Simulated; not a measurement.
# A two-dimensional sheet of GaN of the honeycomb type: a line through a two-coordinate scan

Aim: follow the energy of a two-dimensional sheet of GaN of the honeycomb type (2 atoms in the cell) along one coordinate, buckling: height of Ga1 above N2, with the other held at lattice constant a of the sheet (both vectors scaled alike) = 2.978 Å.

Method: DFT LDA, scalar-relativistic, plane waves, PAW.

29 further runs of the same task are left out: 29 set aside as unsound or not needed.

## 1. The structure to begin with

The structure is hexagonal, space group P-6m2 (No. 187). Conventional cell: a = 2.978 Å, b = 2.978 Å, c = 28.000 Å, α = 90.00°, β = 90.00°, γ = 120.00°. Ga (site symmetry -6m2) is surrounded by 3 N at 1.72 Å. N (site symmetry -6m2) is surrounded by 3 Ga at 1.72 Å.

As a file:

```xyz
2
Lattice="2.9780 0.0000 0.0000 -1.4890 2.5790 0.0000 0.0000 0.0000 28.0000" Properties=species:S:1:pos:R:3 pbc="T T T"
Ga    0.0000    1.7193   14.0000
N     1.4890    0.8597   14.0000
```

This is the geometry of the first run shown, built on a cell relaxed beforehand with the same method.

## 2. The scan

Atoms count from 1 in the order of the input.

The lattice constant and the buckling of a sheet are varied, nothing relaxed.

- lattice constant a of the sheet (both vectors scaled alike): 8 values from 2.917 to 3.343 Å
- buckling: height of Ga1 above N2: 8 values from 0.000 to 1.000 Å

Nothing else is relaxed. Points are written as (first, second).

## 3. Point (2.978 Å, 0.000 Å)

Along c the cell is not periodic, so the sheet has no images above or below.

Input file input.yaml:

```yaml
crystal:
  lattice:
    - [2.978, 0.0, 0.0]
    - [-1.489, 2.5790236525, 0.0]
    - [0.0, 0.0, 28.0]
  atoms:
    - { symbol: Ga, position: [0.3333333333, 0.6666666667, 0.5] }
    - { symbol: "N", position: [0.6666666667, 0.3333333333, 0.5] }
  periodic: [true, true, false]
basis:
  ecutwfc: 420
kpoints:
  mp_grid: { grid: [12, 12, 1] }
hamiltonian:
  xc: lda
  pseudopotentials: { kind: paw, paw: { folder: soft_1 } }
scf:
  occupations: { method: gaussian, width: 0.02 }
output:
  forces: true
  stress: true
  eigenvalues: true
```

Command:

```
$ dft run input.yaml --threads 1 --pin off --max-ram 3072MiB --backend cpu --events-out ev --progress --plain --runs-dir out
```

What it wrote:

```text
Warning: <dir> the record states the generating functional pbe (its physics header spells it `PBE`), which answers neither for hamiltonian.xc's functional nor for the lda family's — results may be inconsistent (PPs are generated against a specific XC)
Warning: <dir> the record states the generating functional pbe (its physics header spells it `PBE`), which answers neither for hamiltonian.xc's functional nor for the lda family's — results may be inconsistent (PPs are generated against a specific XC)
Warning: RAYON_NUM_THREADS=1 ignored (pool sized by the plan → 1); use --threads N
Engine: dft, x86_64-unknown-linux-gnu
Pseudopotentials: kind: paw
Pseudopotential: Ga, paw, valence charge 13, recommended cutoff 420 eV (normal), <dir>
Pseudopotential: N, paw, valence charge 5, recommended cutoff 420 eV (normal), <dir>
Functional definition: SPW92
  exchange = slater_x
  correlation = pw_c
Crystal: 2 atoms, lattice volume = 215.049 Å³
Basis set: ecut = 420 eV, 4077 PW (Γ)
Bands: 13, of which v1, the nominal top of the filled ones, is band 9 counted from 1 (8 counted from 0)
Symmetry: 12 space group operations
Space group: P-6m2 (ITA 187), of the structure as read, at distance tolerance 6.0e-5 Å
k-points: 19 of 144 (time reversal used)
Non-local potential: Ga, projectors of the file, l = 0: 2, l = 1: 2, l = 2: 3, l = 3: 1
Non-local potential: N, projectors of the file, l = 0: 2, l = 1: 2, l = 2: 1
PAW form: soft (Blöchl's): semilocal exchange-correlation on the pseudo side does not see the compensation charge
PAW frozen core: Ga, regenerated for the run's functional, and the local potential with it (the file was generated under x = pbe(κ = 0.804, μ = 0.2195149727645171), c = pbe(β = 0.06672455060314922))
PAW frozen core: N, regenerated for the run's functional, and the local potential with it (the file was generated under x = pbe(κ = 0.804, μ = 0.2195149727645171), c = pbe(β = 0.06672455060314922))
PAW one-centre angular grid: Ga, 590 points (default); XC on 64 Gauss nodes
PAW one-centre angular grid: N, 110 points (default); XC on 64 Gauss nodes
Initial density: superposition of atomic densities (neutral atoms: chi_scale 0, normalization atom)
Initial wavefunctions: pseudopotential atomic-orbital guess
Functional: x = slater, c = lda
SCF iter   1: F=—  HF=-4083.974577 eV  |F-HF|=—  |Δ(HF+E_count)|=         —  Δρ=6.37e-2  dr2=1.07e1  ethr=3.10e-3  ⟨swp⟩=10.5  Hψ=2185  notcnv=0
preconditioner: auto → none  [insulator: Δε(μ)=5.828 eV  Ē_g=18.344 eV  σ=0.020 eV  W_gap=1.00  n_scr=16 (ndim 8)  ℏωp=10.7 eV  f_vac=0.815  D(μ)=0.00/eV (n_scr^D=0)  ε∞_Penn≈1.3]
SCF iter   2: F=—  HF=-4081.414724 eV  |F-HF|=—  |Δ(HF+E_count)|=    2.56e0  Δρ=4.05e-2  dr2=2.69e0  ethr=3.10e-3  ⟨swp⟩=4.6  Hψ=893  notcnv=0
SCF iter   3: F=—  HF=-4080.674018 eV  |F-HF|=—  |Δ(HF+E_count)|=   7.41e-1  Δρ=8.43e-3  dr2=8.94e-2  ethr=3.10e-3  ⟨swp⟩=3.1  Hψ=709  notcnv=0
SCF iter   4: F=—  HF=-4080.668383 eV  |F-HF|=—  |Δ(HF+E_count)|=   5.64e-3  Δρ=3.94e-3  dr2=2.30e-2  ethr=4.97e-4  ⟨swp⟩=4.9  Hψ=771  notcnv=0  defer=2
SCF iter   5: F=—  HF=-4080.654365 eV  |F-HF|=—  |Δ(HF+E_count)|=   1.40e-2  Δρ=1.13e-3  dr2=3.90e-3  ethr=1.28e-4  ⟨swp⟩=2.7  Hψ=608  notcnv=0
SCF iter   6: F=—  HF=-4080.653020 eV  |F-HF|=—  |Δ(HF+E_count)|=   1.35e-3  Δρ=2.80e-4  dr2=1.07e-4  ethr=2.17e-5  ⟨swp⟩=4.2  Hψ=530  notcnv=0
SCF iter   7: F=—  HF=-4080.653009 eV  |F-HF|=—  |Δ(HF+E_count)|=   1.06e-5  Δρ=5.60e-5  dr2=9.61e-6  ethr=5.96e-7  ⟨swp⟩=2.8  Hψ=495  notcnv=0
SCF iter   8: F=—  HF=-4080.653028 eV  |F-HF|=—  |Δ(HF+E_count)|=   1.89e-5  Δρ=8.71e-6  dr2=2.94e-7  ethr=5.34e-8  ⟨swp⟩=2.9  Hψ=514  notcnv=0
SCF iter   9: F=-4080.653028 eV  HF=-4080.653028 eV  |F-HF|=4.34e-9  |Δ(HF+E_count)|=   1.06e-7  Δρ=1.31e-6  dr2=5.47e-9  ethr=5.56e-10  ⟨swp⟩=10.3  Hψ=1910  notcnv=0
SCF 1 converged in 9 iterations: F = -4080.653028 eV  dr2 = 5.47e-9
SCF converged after 9 iterations
Free energy (F): -4080.653028 eV
Harris-Foulkes:  -4080.653028 eV  (|F-HF|=4.34e-9)
Internal energy: -4080.653028 eV  (E = F + TS)
E sigma→0 (E₀):  -4080.653028 eV
Fermi energy:    -3.755852 eV
--- Per-component energies (eV) ---
  E_band       = -273.416136
  E_kinetic    = 246.524766
  E_local      = -26128.838702  (includes V_loc(G=0)·N_el)
  E_nonlocal   = -52.401535
  E_hartree    = 13114.667877
  E_xc         = -123.117648
  E_vxc        = -132.897575  (∫ρ·V_xc dr)
  E_paw        = -2037.083810  (= ΣΔE_a)
  E_vpaw       = -435.136281  (= ΣTr[D̂ρ^β])
  E_aug_tail   = 0.000693  (compensation charges beyond the density's cutoff)
  E_ewald      = 10897.786805
  E_core_change = 1.808525  (= ΣΔE_core)
  E_smearing   = -0.000000  (= −TS)
  E_closure    = -0.000000  (closes the sum)
  Σ components = -4080.653028   (vs F -4080.653028, Δ=0.00e0)
--- Forces (eV/Å), atoms counted from 1 ---
  atom   1  Ga     0.00000000    -0.00000000     0.00000000
  atom   2  N      0.00000000    -0.00000000     0.00000000
  max |Σ_I F_I| component: 2.41e-16 eV/Å
--- 2D stress c σ (N/m, compression-positive) ---
       17.252074      -0.000000       0.000000
        0.000000      17.252074       0.000000
        0.000000       0.000000       0.000000
  P = ½ c Tr σ = 17.2521 N/m
--- Band table (eV; the first three rows and the last of 19) ---
  k-point 0: bands = ["-21.7997", "-19.0097", "-19.0097", "-18.3360", "-18.3360", "-17.6598", "-8.9355", "-5.1846", "-5.1846", "-2.3272", "-0.5299 (-0.5305°)", "0.1128", "0.3641"]
  k-point 1: bands = ["-21.7185", "-19.0063", "-18.9740", "-18.3547", "-18.3384", "-17.6316", "-8.7922", "-5.7981", "-5.3834", "-2.0100", "-0.4104 (-0.4109°)", "0.2917", "0.5105"]
  k-point 2: bands = ["-21.4986", "-18.9823", "-18.8742", "-18.4044", "-18.3449", "-17.5402", "-8.3778", "-7.1582", "-5.8941", "-1.3712 (-1.3712°)", "-0.0884 (-0.0886°)", "0.7905", "0.9438"]
  k-point 18: bands = ["-20.6186", "-18.6804", "-18.5556", "-18.4403", "-18.4264", "-15.7199", "-11.3946", "-10.6095", "-5.5235", "0.0953", "3.4663", "3.7717", "4.8326"]
  ° read free of the cell's end (the report's vacuum.weakly_bound_levels)
```

It took 6.2 s on 1 thread of Intel Xeon Platinum 8259CL at 2.50GHz (Skylake/Cascade Lake), shared host; peak memory 0.4 GiB.

This gives gap on the mesh 2.86 eV; ionisation potential 5.18 eV; electron affinity 2.33 eV.

## 4. Point (2.978 Å, 0.143 Å)

Changes to input.yaml since step 3:

```diff
@@ -6,4 +6,4 @@
   atoms:
-    - { symbol: Ga, position: [0.3333333333, 0.6666666667, 0.5] }
-    - { symbol: "N", position: [0.6666666667, 0.3333333333, 0.5] }
+    - { symbol: Ga, position: [0.3333333333, 0.6666666667, 0.5025535714] }
+    - { symbol: "N", position: [0.6666666667, 0.3333333333, 0.4974464286] }
   periodic: [true, true, false]
```

Command:

```
$ dft run input.yaml --threads 1 --pin off --max-ram 3072MiB --backend cpu --events-out ev --progress --plain --runs-dir out
```

What it wrote:

```text
[... 38 lines left out ...]
SCF 1 converged in 11 iterations: F = -4080.634010 eV  dr2 = 2.93e-9
SCF converged after 11 iterations
Free energy (F): -4080.634010 eV
Harris-Foulkes:  -4080.634010 eV  (|F-HF|=3.65e-9)
Internal energy: -4080.634010 eV  (E = F + TS)
E sigma→0 (E₀):  -4080.634010 eV
Fermi energy:    -3.882958 eV
--- Per-component energies (eV) ---
  E_band       = -273.858323
  E_kinetic    = 246.142249
  E_local      = -26111.401794  (includes V_loc(G=0)·N_el)
  E_nonlocal   = -52.412523
  E_hartree    = 13105.818539
  E_xc         = -123.012981
  E_vxc        = -132.763674  (∫ρ·V_xc dr)
  E_paw        = -2037.005556  (= ΣΔE_a)
  E_vpaw       = -435.056632  (= ΣTr[D̂ρ^β])
  E_aug_tail   = 0.000680  (compensation charges beyond the density's cutoff)
  E_ewald      = 10889.428850
  E_core_change = 1.808525  (= ΣΔE_core)
  E_smearing   = -0.000000  (= −TS)
  E_closure    = -0.000000  (closes the sum)
  Σ components = -4080.634010   (vs F -4080.634010, Δ=0.00e0)
--- Forces (eV/Å), atoms counted from 1 ---
  atom   1  Ga     0.00000000    -0.00000000    -0.27735185
  atom   2  N      0.00000000    -0.00000000     0.27729270
  max |Σ_I F_I| component: 5.92e-5 eV/Å
--- 2D stress c σ (N/m, compression-positive) ---
       16.593457      -0.000000       0.000000
        0.000000      16.593457       0.000000
        0.000000       0.000000       0.000000
  P = ½ c Tr σ = 16.5935 N/m
--- Band table (eV; the first three rows and the last of 19) ---
  k-point 0: bands = ["-21.7847", "-19.0282", "-19.0282", "-18.3789", "-18.3789", "-17.7281", "-8.9795", "-5.2028", "-5.2028", "-2.5632", "-0.5922 (-0.6100°?)", "-0.1288", "0.4067"]
  k-point 1: bands = ["-21.7044", "-19.0250", "-18.9939", "-18.3973", "-18.3810", "-17.6984", "-8.8376", "-5.8153", "-5.3973", "-2.2763 (-2.2763°)", "-0.4134 (-0.4342°?)", "0.0141", "0.5768"]
  k-point 2: bands = ["-21.4875", "-19.0015", "-18.8982", "-18.4457", "-18.3864", "-17.6029", "-8.4295", "-7.1672", "-5.8973", "-1.7164 (-1.7164°)", "0.0652 (0.0463°?)", "0.4186", "1.0430"]
  k-point 18: bands = ["-20.6345", "-18.6997", "-18.5875", "-18.5285", "-18.4295", "-15.7595", "-11.4000", "-10.5670", "-5.5755", "-0.1670", "3.3379", "3.6975", "5.2105"]
  ° read free of the cell's end (the report's vacuum.weakly_bound_levels)
  °? not known for the slab's own: over its row's bound_up_to_ev there, or no deeper under its free states than its continued_xc_part_ev in size
```

Run time: 8.4 s. Hardware: 1 thread of Intel Xeon Platinum 8259CL at 2.50GHz (Skylake/Cascade Lake), shared host; peak memory 0.41 GiB.

Read from this run: gap on the mesh 2.64 eV; ionisation potential 4.70 eV (top face), 5.70 eV (bottom face); electron affinity 2.07 eV (top face), 3.06 eV (bottom face).

## 5. Point (2.978 Å, 0.286 Å)

Changes to input.yaml since step 4:

```diff
@@ -6,4 +6,4 @@
   atoms:
-    - { symbol: Ga, position: [0.3333333333, 0.6666666667, 0.5025535714] }
-    - { symbol: "N", position: [0.6666666667, 0.3333333333, 0.4974464286] }
+    - { symbol: Ga, position: [0.3333333333, 0.6666666667, 0.5051071429] }
+    - { symbol: "N", position: [0.6666666667, 0.3333333333, 0.4948928571] }
   periodic: [true, true, false]
```

Command:

```
$ dft run input.yaml --threads 1 --pin off --max-ram 3072MiB --backend cpu --events-out ev --progress --plain --runs-dir out
```

What it wrote:

```text
Warning: <dir> the record states the generating functional pbe (its physics header spells it `PBE`), which answers neither for hamiltonian.xc's functional nor for the lda family's — results may be inconsistent (PPs are generated against a specific XC)
Warning: <dir> the record states the generating functional pbe (its physics header spells it `PBE`), which answers neither for hamiltonian.xc's functional nor for the lda family's — results may be inconsistent (PPs are generated against a specific XC)
Warning: RAYON_NUM_THREADS=1 ignored (pool sized by the plan → 1); use --threads N
[... 7 set-up lines as earlier in the session ...]
Crystal: 2 atoms, lattice volume = 215.049 Å³
Basis set: ecut = 420 eV, 4077 PW (Γ)
Bands: 13, of which v1, the nominal top of the filled ones, is band 9 counted from 1 (8 counted from 0)
Symmetry: 6 space group operations
Space group: P3m1 (ITA 156), of the structure as read, at distance tolerance 6.0e-5 Å
k-points: 19 of 144 (time reversal used)
[... 10 set-up lines as earlier in the session ...]
SCF iter   1: F=—  HF=-4083.799783 eV  |F-HF|=—  |Δ(HF+E_count)|=         —  Δρ=6.24e-2  dr2=1.13e1  ethr=3.10e-3  ⟨swp⟩=10.6  Hψ=2222  notcnv=0
preconditioner: auto → none  [insulator: Δε(μ)=5.277 eV  Ē_g=18.121 eV  σ=0.020 eV  W_gap=1.00  n_scr=16 (ndim 8)  ℏωp=10.7 eV  f_vac=0.814  D(μ)=0.00/eV (n_scr^D=0)  ε∞_Penn≈1.4]
SCF iter   2: F=—  HF=-4082.379135 eV  |F-HF|=—  |Δ(HF+E_count)|=    1.42e0  Δρ=5.22e-2  dr2=1.03e1  ethr=3.10e-3  ⟨swp⟩=5.7  Hψ=967  notcnv=0  defer=1
preconditioner: auto → LDOS  [metal: Δε(μ)=0.000 eV  Ē_g=15.217 eV  σ=0.020 eV  W_gap=0.01  n_scr=16 (ndim 8)  ℏωp=10.7 eV  f_vac=0.834  D(μ)=0.78/eV (n_scr^D=6)  β→1.0]
SCF iter   3: F=—  HF=-4080.726960 eV  |F-HF|=—  |Δ(HF+E_count)|=    1.65e0  Δρ=8.96e-3  dr2=6.65e-1  ethr=3.10e-3  ⟨swp⟩=4.5  Hψ=860  notcnv=0
SCF iter   4: F=—  HF=-4080.576051 eV  |F-HF|=—  |Δ(HF+E_count)|=   1.51e-1  Δρ=3.60e-3  dr2=3.85e-2  ethr=3.10e-3  ⟨swp⟩=3.8  Hψ=712  notcnv=0
SCF iter   5: F=—  HF=-4080.571358 eV  |F-HF|=—  |Δ(HF+E_count)|=   4.69e-3  Δρ=1.28e-3  dr2=1.49e-2  ethr=2.14e-4  ⟨swp⟩=5.4  Hψ=820  notcnv=0
SCF iter   6: F=—  HF=-4080.568279 eV  |F-HF|=—  |Δ(HF+E_count)|=   3.08e-3  Δρ=5.29e-4  dr2=3.12e-3  ethr=8.26e-5  ⟨swp⟩=3.7  Hψ=493  notcnv=0
SCF iter   7: F=—  HF=-4080.567720 eV  |F-HF|=—  |Δ(HF+E_count)|=   5.59e-4  Δρ=1.15e-4  dr2=8.43e-5  ethr=1.73e-5  ⟨swp⟩=3.8  Hψ=504  notcnv=0
SCF iter   8: F=—  HF=-4080.567748 eV  |F-HF|=—  |Δ(HF+E_count)|=   2.74e-5  Δρ=2.54e-5  dr2=1.69e-6  ethr=4.68e-7  ⟨swp⟩=3.6  Hψ=583  notcnv=0
SCF iter   9: F=—  HF=-4080.567748 eV  |F-HF|=—  |Δ(HF+E_count)|=   4.01e-8  Δρ=1.29e-5  dr2=1.57e-6  ethr=9.36e-9  ⟨swp⟩=3.1  Hψ=531  notcnv=0
SCF iter  10: F=-4080.567747 eV  HF=-4080.567747 eV  |F-HF|=1.92e-9  |Δ(HF+E_count)|=   3.61e-7  Δρ=7.60e-7  dr2=2.93e-9  ethr=5.56e-10  ⟨swp⟩=10.0  Hψ=2338  notcnv=0
SCF 1 converged in 10 iterations: F = -4080.567747 eV  dr2 = 2.93e-9
SCF converged after 10 iterations
Free energy (F): -4080.567747 eV
Harris-Foulkes:  -4080.567747 eV  (|F-HF|=1.92e-9)
Internal energy: -4080.567747 eV  (E = F + TS)
E sigma→0 (E₀):  -4080.567747 eV
Fermi energy:    -4.153914 eV
--- Per-component energies (eV) ---
  E_band       = -274.914773
  E_kinetic    = 245.044581
  E_local      = -26060.081016  (includes V_loc(G=0)·N_el)
  E_nonlocal   = -52.448659
  E_hartree    = 13079.878789
  E_xc         = -122.707179
  E_vxc        = -132.372194  (∫ρ·V_xc dr)
  E_paw        = -2036.779328  (= ΣΔE_a)
  E_vpaw       = -434.818048  (= ΣTr[D̂ρ^β])
  E_aug_tail   = 0.000654  (compensation charges beyond the density's cutoff)
  E_ewald      = 10864.715885
  E_core_change = 1.808525  (= ΣΔE_core)
  E_smearing   = -0.000000  (= −TS)
  E_closure    = -0.000000  (closes the sum)
  Σ components = -4080.567747   (vs F -4080.567747, Δ=0.00e0)
--- Forces (eV/Å), atoms counted from 1 ---
  atom   1  Ga    -0.00000000    -0.00000000    -0.67874040
  atom   2  N      0.00000000    -0.00000000     0.67883618
  max |Σ_I F_I| component: 9.58e-5 eV/Å
--- 2D stress c σ (N/m, compression-positive) ---
       14.765017      -0.000000       0.000000
       -0.000000      14.765017       0.000000
        0.000000       0.000000       0.000000
  P = ½ c Tr σ = 14.7650 N/m
--- Band table (eV; the first three rows and the last of 19) ---
  k-point 0: bands = ["-21.7237", "-19.0718", "-19.0718", "-18.4893", "-18.4893", "-17.9103", "-9.1112", "-5.2392", "-5.2392", "-3.0688", "-0.9109 (-0.9681°?)", "-0.3460", "0.4593"]
  k-point 1: bands = ["-21.6462", "-19.0690", "-19.0411", "-18.5067", "-18.4906", "-17.8767", "-8.9735", "-5.8473", "-5.4216", "-2.8224", "-0.7241 (-0.7997°?)", "-0.1557", "0.5939"]
  k-point 2: bands = ["-21.4384", "-19.0472", "-18.9568", "-18.5515", "-18.4928", "-17.7697", "-8.5829", "-7.1735", "-5.8919", "-2.3554", "-0.2207 (-0.3215°?)", "0.3647", "0.9596"]
  k-point 18: bands = ["-20.6631", "-18.7496", "-18.6896", "-18.6686", "-18.5011", "-15.8622", "-11.3946", "-10.4379", "-5.7159", "-0.7724", "2.5908", "4.2306", "4.5312"]
  ° read free of the cell's end (the report's vacuum.weakly_bound_levels)
  °? not known for the slab's own: over its row's bound_up_to_ev there, or no deeper under its free states than its continued_xc_part_ev in size
```

Run time: 7.2 s. Hardware: 1 thread of Intel Xeon Platinum 8259CL at 2.50GHz (Skylake/Cascade Lake), shared host; peak memory 0.42 GiB.

This gives gap on the mesh 2.17 eV; ionisation potential 4.29 eV (top face), 6.19 eV (bottom face); electron affinity 2.12 eV (top face), 4.02 eV (bottom face).

## 6. The run at (2.978 Å, 0.429 Å)

Changes to input.yaml since step 5:

```diff
@@ -6,4 +6,4 @@
   atoms:
-    - { symbol: Ga, position: [0.3333333333, 0.6666666667, 0.5051071429] }
-    - { symbol: "N", position: [0.6666666667, 0.3333333333, 0.4948928571] }
+    - { symbol: Ga, position: [0.3333333333, 0.6666666667, 0.5076607143] }
+    - { symbol: "N", position: [0.6666666667, 0.3333333333, 0.4923392857] }
   periodic: [true, true, false]
```

Command:

```
$ dft run input.yaml --threads 1 --pin off --max-ram 3072MiB --backend cpu --events-out ev --progress --plain --runs-dir out
```

What it wrote:

```text
[... 38 lines left out ...]
SCF 1 converged in 10 iterations: F = -4080.429468 eV  dr2 = 3.03e-8
SCF converged after 10 iterations
Free energy (F): -4080.429468 eV
Harris-Foulkes:  -4080.429468 eV  (|F-HF|=3.48e-8)
Internal energy: -4080.429468 eV  (E = F + TS)
E sigma→0 (E₀):  -4080.429468 eV
Fermi energy:    -4.431144 eV
--- Per-component energies (eV) ---
  E_band       = -275.960005
  E_kinetic    = 243.362657
  E_local      = -25977.588956  (includes V_loc(G=0)·N_el)
  E_nonlocal   = -52.527788
  E_hartree    = 13038.480175
  E_xc         = -122.223326
  E_vxc        = -131.751072  (∫ρ·V_xc dr)
  E_paw        = -2036.415387  (= ΣΔE_a)
  E_vpaw       = -434.411069  (= ΣTr[D̂ρ^β])
  E_aug_tail   = 0.000620  (compensation charges beyond the density's cutoff)
  E_ewald      = 10824.674012
  E_core_change = 1.808525  (= ΣΔE_core)
  E_smearing   = -0.000000  (= −TS)
  E_closure    = 0.000000  (closes the sum)
  Σ components = -4080.429468   (vs F -4080.429468, Δ=0.00e0)
--- Forces (eV/Å), atoms counted from 1 ---
  atom   1  Ga    -0.00000000    -0.00000000    -1.29705044
  atom   2  N      0.00000000    -0.00000000     1.29680137
  max |Σ_I F_I| component: 2.49e-4 eV/Å
--- 2D stress c σ (N/m, compression-positive) ---
       12.153106      -0.000000       0.000000
       -0.000000      12.153106       0.000000
        0.000000       0.000000       0.000000
  P = ½ c Tr σ = 12.1531 N/m
--- Band table (eV; the first three rows and the last of 19) ---
  k-point 0: bands = ["-21.5804", "-19.1152", "-19.1152", "-18.6265", "-18.6265", "-18.1528", "-9.3265", "-5.2476", "-5.2476", "-3.6149", "-1.3100 (-1.3642°?)", "-0.7079", "0.3063"]
  k-point 1: bands = ["-21.5075", "-19.1134", "-19.0897", "-18.6425", "-18.6265", "-18.1132", "-9.1943", "-5.8463", "-5.4131", "-3.4007", "-1.1325 (-1.1968°?)", "-0.5190", "0.4994"]
  k-point 2: bands = ["-21.3151", "-19.0943", "-19.0211", "-18.6824", "-18.6240", "-17.9892", "-8.8274", "-7.1303", "-5.8413", "-3.0081", "-0.6460 (-0.7191°?)", "-0.0114", "1.0204"]
  k-point 18: bands = ["-20.6596", "-18.8657", "-18.8139", "-18.7670", "-18.6080", "-15.9906", "-11.3271", "-10.2183", "-5.9052", "-1.4699", "1.8072", "3.7045", "4.8661"]
  ° read free of the cell's end (the report's vacuum.weakly_bound_levels)
  °? not known for the slab's own: over its row's bound_up_to_ev there, or no deeper under its free states than its continued_xc_part_ev in size
```

It took 10 s on 1 thread of Intel Xeon Platinum 8259CL at 2.50GHz (Skylake/Cascade Lake), shared host; peak memory 0.42 GiB.

This gives gap on the mesh 1.63 eV; ionisation potential 3.93 eV (top face), 6.57 eV (bottom face); electron affinity 2.30 eV (top face), 4.93 eV (bottom face).

(Continued in part 2 of 2.)
